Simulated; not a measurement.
# AlBrClH2N: a reaction over two bond lengths

A grid of calculations on AlBrClH₂N, to see where the energy is lowest and how it rises around there.

The runs use an electronic-structure code; RKS B3LYP-D4/def2-SVP.

## Step 1: Reference run: AlBrClH₂N, relaxed

The input, input.yaml:

```yaml
crystal:
  periodic: [false, false, false]
  atoms:
    - { symbol: Al, position_ang: [-0.137221, 0.126068, 0.857676] }
    - { symbol: Br, position_ang: [1.802108, -1.532153, -0.325567] }
    - { symbol: "N", position_ang: [-0.534289, 0.453501, -0.786656] }
    - { symbol: H, position_ang: [0.427262, -0.37366, -1.195041] }
    - { symbol: Cl, position_ang: [-0.422565, 0.392887, 2.904501] }
    - { symbol: H, position_ang: [-1.135295, 0.933357, -1.454912] }
basis:
  gaussian: { orbitals: def2-SVP }
hamiltonian:
  xc: { name: B3LYP }
  dispersion: d4
output:
  forces: true
relax:
  f_tol: 0.02
  max_steps: 120
  constraints: [{ distance: [1, 3] }, { distance: [0, 1] }, { distance: [2, 3] }]
  escape_saddle: false
```

Started as:

```bash
dft run input.yaml --threads 1 --pin off --max-ram 2560MiB --backend cpu --events-out ev --progress --plain --runs-dir out
```

What it wrote:

```text
Warning: RAYON_NUM_THREADS=1 ignored (pool sized by the plan → 1); use --threads N
The last accepted step is kept in <dir> (removed where the run ends without a failure and the disk answers)
Engine: dft, aarch64-unknown-linux-gnu
Functional definition: B3LYP
  parameter a0 = 0.2
  parameter ax = 0.72
  parameter ac = 0.81
  exchange = (1 - a0 - ax)*slater_x + ax*b88_x + a0*exact_x
  correlation = (1 - ac)*vwn_rpa_c + ac*lyp_c
941 factors; integrals over basis functions are off by at most 2.7e-4 eV
mean field evaluation 1: about -90668.1347 eV, gradient 6.3e1 eV
mean field evaluation 2: about -90622.0609 eV, gradient 1.3e2 eV
mean field evaluation 4: about -90676.3844 eV, gradient 1.1e1 eV
mean field evaluation 8: about -90676.7047 eV, gradient 5.5e-1 eV
mean field evaluation 16: about -90676.7057 eV, gradient 8.5e-5 eV
mean field -90676.70567372 eV, -3332.3074706304 hartree, gradient 8.5e-5 eV, S^2 0.000000; 0 other end points of the search recorded, 0 dependent functions left out
the calculation of the forces begins
reference -90676.70592064 eV, -3332.3074797048 hartree; 37, 37 occupied and 55, 55 virtual orbitals, 941 factors
relax step   1: F+E_penalty+E_count = -90676.95257044 eV  Δ(F+E_penalty+E_count) = +0.000e0 eV  max|allowed force component| = 2.042e-1 eV/Å  Δτ_max = 0.0000 Å  (27 SCF iters, accepted)
  distance Br 1 - H 3 held at 1.997071 Å   reaction = -7.2833e-1 eV/Å
  distance Al 0 - Br 1 held at 2.812607 Å   reaction = +1.7917e0 eV/Å
  distance N 2 - H 3 held at 1.332499 Å   reaction = +3.3042e0 eV/Å
these checks for a lower state are left out or cut short: starts, cluster_reference, orbital_swaps, neighbouring_geometries, increment
941 factors; integrals over basis functions are off by at most 2.6e-4 eV
mean field -90676.70859489 eV, -3332.3075779815 hartree, gradient 4.8e-5 eV, S^2 0.000000; 0 other end points of the search recorded, 0 dependent functions left out
the calculation of the forces begins
reference -90676.70884145 eV, -3332.3075870426 hartree; 37, 37 occupied and 55, 55 virtual orbitals, 941 factors
relax step   2: F+E_penalty+E_count = -90676.95704279 eV  Δ(F+E_penalty+E_count) = -4.472e-3 eV  max|allowed force component| = 1.464e-1 eV/Å  Δτ_max = 0.0127 Å  (27 SCF iters, accepted)
  distance Br 1 - H 3 held at 1.997071 Å   reaction = -7.1290e-1 eV/Å
  distance Al 0 - Br 1 held at 2.812607 Å   reaction = +1.8274e0 eV/Å
  distance N 2 - H 3 held at 1.332499 Å   reaction = +3.3745e0 eV/Å
these checks for a lower state are left out or cut short: starts, cluster_reference, orbital_swaps, neighbouring_geometries, increment
941 factors; integrals over basis functions are off by at most 2.6e-4 eV
mean field -90676.70929814 eV, -3332.3076038255 hartree, gradient 7.4e-6 eV, S^2 0.000000; 0 other end points of the search recorded, 0 dependent functions left out
the calculation of the forces begins
reference -90676.70954454 eV, -3332.3076128807 hartree; 37, 37 occupied and 55, 55 virtual orbitals, 941 factors
relax step   3: F+E_penalty+E_count = -90676.95762999 eV  Δ(F+E_penalty+E_count) = -5.872e-4 eV  max|allowed force component| = 1.907e-2 eV/Å  Δτ_max = 0.0053 Å  (25 SCF iters, accepted)
  distance Br 1 - H 3 held at 1.997071 Å   reaction = -7.0076e-1 eV/Å
  distance Al 0 - Br 1 held at 2.812607 Å   reaction = +1.8217e0 eV/Å
  distance N 2 - H 3 held at 1.332499 Å   reaction = +3.3789e0 eV/Å
941 factors; integrals over basis functions are off by at most 2.6e-4 eV
mean field evaluation 32: about -90623.0335 eV, gradient 1.3e2 eV
mean field -90676.70929814 eV, -3332.3076038255 hartree, gradient 7.4e-6 eV, S^2 0.000000; 1 other end points of the search recorded, 0 dependent functions left out
the calculation of the forces begins
reference -90676.70954454 eV, -3332.3076128807 hartree; 37, 37 occupied and 55, 55 virtual orbitals, 941 factors
Total energy: -90676.95787639 eV, -3332.3167389079 hartree
Atom 0 at    -0.141882     0.131157     0.855854 Å, force     1.252743    -1.073220    -0.780850 eV/Å
Atom 1 at     1.798508    -1.528529    -0.323591 Å, force    -0.772498     0.670599     1.066368 eV/Å
Atom 2 at    -0.535685     0.447729    -0.779618 Å, force     2.441125    -2.082022    -1.048432 eV/Å
Atom 3 at     0.426467    -0.372390    -1.200597 Å, force    -2.926211     2.483729     0.762811 eV/Å
Atom 4 at    -0.421085     0.391787     2.892080 Å, force    -0.000260     0.000758     0.012184 eV/Å
Atom 5 at    -1.126324     0.930247    -1.444127 Å, force     0.005101     0.000155    -0.012080 eV/Å
Dipole moment:    -0.509546     0.429902     0.087371 e Å
```

Run time: 17 s. Hardware: 1 thread of Arm Neoverse V1, shared host; peak memory 0.2 GiB.

Step by step:

```
step  energy from step 1 (eV)  largest force component (eV/Å)
   1                   0.0000                          0.2042
   2                  -0.0045                          0.1464
   3                  -0.0051                          0.0191
```

Close pairs (by a distance rule), those that changed most:

```
   bond  before (Å)  after (Å)  change (Å)
Al1–Cl5       2.084      2.072      -0.012
 Al1–N3       1.723      1.712      -0.011
  N3–H6       1.019      1.012      -0.007
Al1–Br2       2.813      2.813      +0.000
```

## Step 2: The grid

- distance Br2–H4 (bond that forms): 9 values from 1.359 to 3.159 Å
- distance N3–H4 (bond that breaks): 9 values from 0.918 to 2.418 Å

Relaxed at each point: all other coordinates. Energies count from a guessed transition structure relaxed with its forming and breaking bonds held. Points are written as (first, second).

Below, 3 of the grid's runs; all are launched alike.

## Step 3: The run at (2.359 Å, 1.358 Å)

The input, input.yaml:

```yaml
crystal:
  periodic: [false, false, false]
  atoms:
    - { symbol: Al, position_ang: [0.058722, -0.040133, 0.752171] }
    - { symbol: Br, position_ang: [1.731906, -1.464627, 0.072817] }
    - { symbol: "N", position_ang: [-0.588522, 0.488496, -0.752704] }
    - { symbol: H, position_ang: [0.318127, -0.285962, -1.402602] }
    - { symbol: Cl, position_ang: [-0.357437, 0.336412, 2.76169] }
    - { symbol: H, position_ang: [-1.162797, 0.965815, -1.43137] }
basis:
  gaussian: { orbitals: def2-SVP }
hamiltonian:
  xc: { name: B3LYP }
  dispersion: d4
output:
  forces: true
relax:
  f_tol: 0.02
  max_steps: 50
  escape_saddle: false
  constraints: [{ distance: [1, 3] }, { distance: [2, 3] }]
scf:
  lower_state_search: "off"
```

Started as:

```bash
dft run input.yaml --threads 1 --pin off --max-ram 2560MiB --backend cpu --events-out ev --progress --plain --runs-dir out
```

What it wrote:

```text
Warning: RAYON_NUM_THREADS=1 ignored (pool sized by the plan → 1); use --threads N
[... 8 set-up lines as earlier in the session ...]
these checks for a lower state are left out or cut short: stability, starts, cluster_reference, orbital_swaps, neighbouring_geometries, increment
936 factors; integrals over basis functions are off by at most 2.5e-4 eV
mean field evaluation 1: about -90669.7208 eV, gradient 6.1e1 eV
mean field evaluation 2: about -90634.9733 eV, gradient 1.2e2 eV
mean field evaluation 4: about -90677.4788 eV, gradient 7.6e0 eV
mean field evaluation 8: about -90677.6191 eV, gradient 3.8e-1 eV
mean field evaluation 16: about -90677.6196 eV, gradient 8.0e-6 eV
mean field -90677.61958839 eV, -3332.3410563752 hartree, gradient 8.0e-6 eV, S^2 0.000000; 0 other end points of the search recorded, 0 dependent functions left out
the calculation of the forces begins
reference -90677.61982854 eV, -3332.3410652007 hartree; 37, 37 occupied and 55, 55 virtual orbitals, 936 factors
relax step   1: F+E_penalty+E_count = -90677.87960203 eV  Δ(F+E_penalty+E_count) = +0.000e0 eV  max|allowed force component| = 3.119e-1 eV/Å  Δτ_max = 0.0000 Å  (15 SCF iters, accepted)
  distance Br 1 - H 3 held at 2.359001 Å   reaction = -5.8884e-1 eV/Å
  distance N 2 - H 3 held at 1.358000 Å   reaction = +4.8344e0 eV/Å
these checks for a lower state are left out or cut short: stability, starts, cluster_reference, orbital_swaps, neighbouring_geometries, increment
936 factors; integrals over basis functions are off by at most 2.6e-4 eV
mean field -90677.62828305 eV, -3332.3413758981 hartree, gradient 7.7e-7 eV, S^2 0.000000; 0 other end points of the search recorded, 0 dependent functions left out
the calculation of the forces begins
reference -90677.62852320 eV, -3332.3413847233 hartree; 37, 37 occupied and 55, 55 virtual orbitals, 936 factors
relax step   2: F+E_penalty+E_count = -90677.88845325 eV  Δ(F+E_penalty+E_count) = -8.851e-3 eV  max|allowed force component| = 1.818e-1 eV/Å  Δτ_max = 0.0231 Å  (19 SCF iters, accepted)
  distance Br 1 - H 3 held at 2.359001 Å   reaction = -7.0147e-1 eV/Å
  distance N 2 - H 3 held at 1.358000 Å   reaction = +4.8081e0 eV/Å
these checks for a lower state are left out or cut short: stability, starts, cluster_reference, orbital_swaps, neighbouring_geometries, increment
936 factors; integrals over basis functions are off by at most 2.6e-4 eV
mean field evaluation 32: about -90677.6321 eV, gradient 7.5e-7 eV
mean field -90677.63209807 eV, -3332.3415160975 hartree, gradient 7.5e-7 eV, S^2 0.000000; 0 other end points of the search recorded, 0 dependent functions left out
the calculation of the forces begins
reference -90677.63233837 eV, -3332.3415249285 hartree; 37, 37 occupied and 55, 55 virtual orbitals, 936 factors
relax step   3: F+E_penalty+E_count = -90677.89300139 eV  Δ(F+E_penalty+E_count) = -4.548e-3 eV  max|allowed force component| = 9.575e-2 eV/Å  Δτ_max = 0.0243 Å  (19 SCF iters, accepted)
  distance Br 1 - H 3 held at 2.359001 Å   reaction = -7.8586e-1 eV/Å
  distance N 2 - H 3 held at 1.358000 Å   reaction = +4.7978e0 eV/Å
these checks for a lower state are left out or cut short: stability, starts, cluster_reference, orbital_swaps, neighbouring_geometries, increment
936 factors; integrals over basis functions are off by at most 2.5e-4 eV
mean field -90677.63054558 eV, -3332.3414590445 hartree, gradient 7.9e-7 eV, S^2 0.000000; 0 other end points of the search recorded, 0 dependent functions left out
the calculation of the forces begins
reference -90677.63078554 eV, -3332.3414678628 hartree; 37, 37 occupied and 55, 55 virtual orbitals, 936 factors
relax step   4: F+E_penalty+E_count = -90677.89265764 eV  Δ(F+E_penalty+E_count) = +3.437e-4 eV  max|allowed force component| = 2.653e-1 eV/Å  Δτ_max = 0.0253 Å  (19 SCF iters, rejected (line search))
  distance Br 1 - H 3 held at 2.359001 Å   reaction = -7.7813e-1 eV/Å
  distance N 2 - H 3 held at 1.358000 Å   reaction = +4.8430e0 eV/Å
these checks for a lower state are left out or cut short: stability, starts, cluster_reference, orbital_swaps, neighbouring_geometries, increment
936 factors; integrals over basis functions are off by at most 2.6e-4 eV
mean field -90677.63386193 eV, -3332.3415809181 hartree, gradient 7.6e-7 eV, S^2 0.000000; 0 other end points of the search recorded, 0 dependent functions left out
the calculation of the forces begins
reference -90677.63410234 eV, -3332.3415897532 hartree; 37, 37 occupied and 55, 55 virtual orbitals, 936 factors
relax step   5: F+E_penalty+E_count = -90677.89492340 eV  Δ(F+E_penalty+E_count) = -1.922e-3 eV  max|allowed force component| = 2.306e-2 eV/Å  Δτ_max = 0.0123 Å  (20 SCF iters, accepted)
  distance Br 1 - H 3 held at 2.359001 Å   reaction = -7.7016e-1 eV/Å
  distance N 2 - H 3 held at 1.358000 Å   reaction = +4.7877e0 eV/Å
these checks for a lower state are left out or cut short: stability, starts, cluster_reference, orbital_swaps, neighbouring_geometries, increment
936 factors; integrals over basis functions are off by at most 2.6e-4 eV
mean field -90677.63384632 eV, -3332.3415803444 hartree, gradient 7.5e-7 eV, S^2 0.000000; 0 other end points of the search recorded, 0 dependent functions left out
the calculation of the forces begins
reference -90677.63408679 eV, -3332.3415891816 hartree; 37, 37 occupied and 55, 55 virtual orbitals, 936 factors
relax step   6: F+E_penalty+E_count = -90677.89518415 eV  Δ(F+E_penalty+E_count) = -2.608e-4 eV  max|allowed force component| = 4.348e-3 eV/Å  Δτ_max = 0.0082 Å  (14 SCF iters, accepted)
  distance Br 1 - H 3 held at 2.359001 Å   reaction = -7.7916e-1 eV/Å
  distance N 2 - H 3 held at 1.358000 Å   reaction = +4.7865e0 eV/Å
Total energy: -90677.89542462 eV, -3332.3511931698 hartree
Atom 0 at     0.075229    -0.054347     0.752571 Å, force     0.001577    -0.001303     0.004348 eV/Å
Atom 1 at     1.730036    -1.462794     0.070316 Å, force     0.461036    -0.383930     0.495353 eV/Å
Atom 2 at    -0.566117     0.469710    -0.765211 Å, force     3.166390    -2.708613    -2.355723 eV/Å
Atom 3 at     0.332708    -0.299123    -1.432424 Å, force    -3.629919     3.094511     1.854125 eV/Å
Atom 4 at    -0.385640     0.360069     2.746667 Å, force    -0.000615     0.000552     0.001115 eV/Å
Atom 5 at    -1.186217     0.986486    -1.371918 Å, force     0.001530    -0.001218     0.000781 eV/Å
Dipole moment:    -0.195579     0.161671    -0.295937 e Å
Checks for a lower state left out: stability, starts, cluster_reference, orbital_swaps, neighbouring_geometries, increment
```

Run time: 21 s. Hardware: 1 thread of Arm Neoverse V1, shared host; peak memory 0.18 GiB.

Along the way:

```
step  energy from step 1 (eV)  largest force component (eV/Å)
   1                   0.0000                          0.3119
   2                  -0.0089                          0.1818
   3                  -0.0134                          0.0958
   4                  -0.0131                          0.2653
   5                  -0.0153                          0.0231
   6                  -0.0156                          0.0043
```

Close pairs (by a distance rule), those that changed most:

```
   bond  before (Å)  after (Å)  change (Å)
Al1–Br2       2.300      2.278      -0.022
 Al1–N3       1.721      1.729      +0.008
Al1–Cl5       2.086      2.088      +0.002
  N3–H6       1.009      1.010      +0.001
```

On the map this point reads −90 kJ/mol.

## Step 4: The run at (2.615 Å, 1.549 Å)

The input, input.yaml:

```yaml
crystal:
  periodic: [false, false, false]
  atoms:
    - { symbol: Al, position_ang: [0.120988, -0.09311, 0.75079] }
    - { symbol: Br, position_ang: [1.789262, -1.511473, 0.180902] }
    - { symbol: "N", position_ang: [-0.610018, 0.507333, -0.70332] }
    - { symbol: H, position_ang: [0.334671, -0.303166, -1.625305] }
    - { symbol: Cl, position_ang: [-0.409809, 0.380178, 2.716649] }
    - { symbol: H, position_ang: [-1.225095, 1.02024, -1.319715] }
basis:
  gaussian: { orbitals: def2-SVP }
hamiltonian:
  xc: { name: B3LYP }
  dispersion: d4
output:
  forces: true
relax:
  f_tol: 0.02
  max_steps: 50
  escape_saddle: false
  constraints: [{ distance: [1, 3] }, { distance: [2, 3] }]
scf:
  lower_state_search: "off"
```

Started as:

```bash
dft run input.yaml --threads 1 --pin off --max-ram 2560MiB --backend cpu --events-out ev --progress --plain --runs-dir out
```

What it wrote:

```text
Warning: RAYON_NUM_THREADS=1 ignored (pool sized by the plan → 1); use --threads N
[... 8 set-up lines as earlier in the session ...]
these checks for a lower state are left out or cut short: stability, starts, cluster_reference, orbital_swaps, neighbouring_geometries, increment
938 factors; integrals over basis functions are off by at most 4.9e-4 eV
mean field evaluation 1: about -90668.0605 eV, gradient 6.2e1 eV
mean field evaluation 2: about -90626.1706 eV, gradient 1.2e2 eV
mean field evaluation 4: about -90676.6044 eV, gradient 8.9e0 eV
mean field evaluation 8: about -90676.7971 eV, gradient 4.4e-1 eV
mean field evaluation 16: about -90676.7977 eV, gradient 1.8e-5 eV
mean field -90676.79766206 eV, -3332.3108511399 hartree, gradient 4.6e-6 eV, S^2 0.000000; 0 other end points of the search recorded, 0 dependent functions left out
the calculation of the forces begins
reference -90676.79790058 eV, -3332.3108599052 hartree; 37, 37 occupied and 55, 55 virtual orbitals, 938 factors
relax step   1: F+E_penalty+E_count = -90677.07316516 eV  Δ(F+E_penalty+E_count) = +0.000e0 eV  max|allowed force component| = 2.174e-1 eV/Å  Δτ_max = 0.0000 Å  (16 SCF iters, accepted)
  distance Br 1 - H 3 held at 2.615000 Å   reaction = -3.6849e-1 eV/Å
  distance N 2 - H 3 held at 1.549000 Å   reaction = +5.0537e0 eV/Å
these checks for a lower state are left out or cut short: stability, starts, cluster_reference, orbital_swaps, neighbouring_geometries, increment
938 factors; integrals over basis functions are off by at most 5.3e-4 eV
mean field -90676.80322321 eV, -3332.3110555081 hartree, gradient 1.3e-6 eV, S^2 0.000000; 0 other end points of the search recorded, 0 dependent functions left out
the calculation of the forces begins
reference -90676.80346080 eV, -3332.3110642395 hartree; 37, 37 occupied and 55, 55 virtual orbitals, 938 factors
relax step   2: F+E_penalty+E_count = -90677.07846666 eV  Δ(F+E_penalty+E_count) = -5.301e-3 eV  max|allowed force component| = 1.343e-1 eV/Å  Δτ_max = 0.0371 Å  (20 SCF iters, accepted)
  distance Br 1 - H 3 held at 2.615000 Å   reaction = -3.5594e-1 eV/Å
  distance N 2 - H 3 held at 1.549000 Å   reaction = +4.9582e0 eV/Å
these checks for a lower state are left out or cut short: stability, starts, cluster_reference, orbital_swaps, neighbouring_geometries, increment
938 factors; integrals over basis functions are off by at most 5.2e-4 eV
mean field evaluation 32: about -90676.8054 eV, gradient 1.5e-6 eV
mean field -90676.80536383 eV, -3332.3111341746 hartree, gradient 1.5e-6 eV, S^2 0.000000; 0 other end points of the search recorded, 0 dependent functions left out
the calculation of the forces begins
reference -90676.80560150 eV, -3332.3111429089 hartree; 37, 37 occupied and 55, 55 virtual orbitals, 938 factors
relax step   3: F+E_penalty+E_count = -90677.08090015 eV  Δ(F+E_penalty+E_count) = -2.433e-3 eV  max|allowed force component| = 6.067e-2 eV/Å  Δτ_max = 0.0154 Å  (20 SCF iters, accepted)
  distance Br 1 - H 3 held at 2.615000 Å   reaction = -3.5143e-1 eV/Å
  distance N 2 - H 3 held at 1.549000 Å   reaction = +4.9863e0 eV/Å
these checks for a lower state are left out or cut short: stability, starts, cluster_reference, orbital_swaps, neighbouring_geometries, increment
938 factors; integrals over basis functions are off by at most 5.1e-4 eV
mean field -90676.80546320 eV, -3332.3111378265 hartree, gradient 1.7e-6 eV, S^2 0.000000; 0 other end points of the search recorded, 0 dependent functions left out
the calculation of the forces begins
reference -90676.80570082 eV, -3332.3111465588 hartree; 37, 37 occupied and 55, 55 virtual orbitals, 938 factors
relax step   4: F+E_penalty+E_count = -90677.08108230 eV  Δ(F+E_penalty+E_count) = -1.821e-4 eV  max|allowed force component| = 3.226e-2 eV/Å  Δτ_max = 0.0045 Å  (13 SCF iters, accepted)
  distance Br 1 - H 3 held at 2.615000 Å   reaction = -3.4735e-1 eV/Å
  distance N 2 - H 3 held at 1.549000 Å   reaction = +4.9880e0 eV/Å
these checks for a lower state are left out or cut short: stability, starts, cluster_reference, orbital_swaps, neighbouring_geometries, increment
938 factors; integrals over basis functions are off by at most 5.1e-4 eV
mean field -90676.80552417 eV, -3332.3111400670 hartree, gradient 1.7e-6 eV, S^2 0.000000; 0 other end points of the search recorded, 0 dependent functions left out
the calculation of the forces begins
reference -90676.80576177 eV, -3332.3111487985 hartree; 37, 37 occupied and 55, 55 virtual orbitals, 938 factors
relax step   5: F+E_penalty+E_count = -90677.08119234 eV  Δ(F+E_penalty+E_count) = -1.100e-4 eV  max|allowed force component| = 8.750e-3 eV/Å  Δτ_max = 0.0048 Å  (13 SCF iters, accepted)
  distance Br 1 - H 3 held at 2.615000 Å   reaction = -3.4815e-1 eV/Å
  distance N 2 - H 3 held at 1.549000 Å   reaction = +4.9851e0 eV/Å
Total energy: -90677.08142994 eV, -3332.3212794168 hartree
Atom 0 at     0.110580    -0.084580     0.728671 Å, force     0.002452    -0.002115    -0.004682 eV/Å
Atom 1 at     1.792490    -1.513875     0.208699 Å, force     0.193113    -0.160405     0.241258 eV/Å
Atom 2 at    -0.618989     0.514713    -0.720947 Å, force     3.096761    -2.654872    -2.862399 eV/Å
Atom 3 at     0.345293    -0.311914    -1.607653 Å, force    -3.297022     2.821216     2.613285 eV/Å
Atom 4 at    -0.386340     0.360274     2.712074 Å, force    -0.001857     0.001647     0.006739 eV/Å
Atom 5 at    -1.243035     1.035383    -1.320843 Å, force     0.006554    -0.005472     0.005799 eV/Å
Dipole moment:    -0.178181     0.145967    -0.391625 e Å
Checks for a lower state left out: stability, starts, cluster_reference, orbital_swaps, neighbouring_geometries, increment
```

Run time: 16 s. Hardware: 1 thread of Arm Neoverse V1, shared host; peak memory 0.18 GiB.

Step by step:

```
step  energy from step 1 (eV)  largest force component (eV/Å)
   1                   0.0000                          0.2174
   2                  -0.0053                          0.1343
   3                  -0.0077                          0.0607
   4                  -0.0079                          0.0323
   5                  -0.0080                          0.0088
```

Close pairs (by a distance rule), those that changed most:

```
   bond  before (Å)  after (Å)  change (Å)
Al1–Br2       2.263      2.268      +0.005
 Al1–N3       1.735      1.730      -0.005
Al1–Cl5       2.091      2.093      +0.002
  N3–H6       1.011      1.010      -0.000
```

On the map this point reads −12 kJ/mol.

(Part 1 of 2 ends here.)
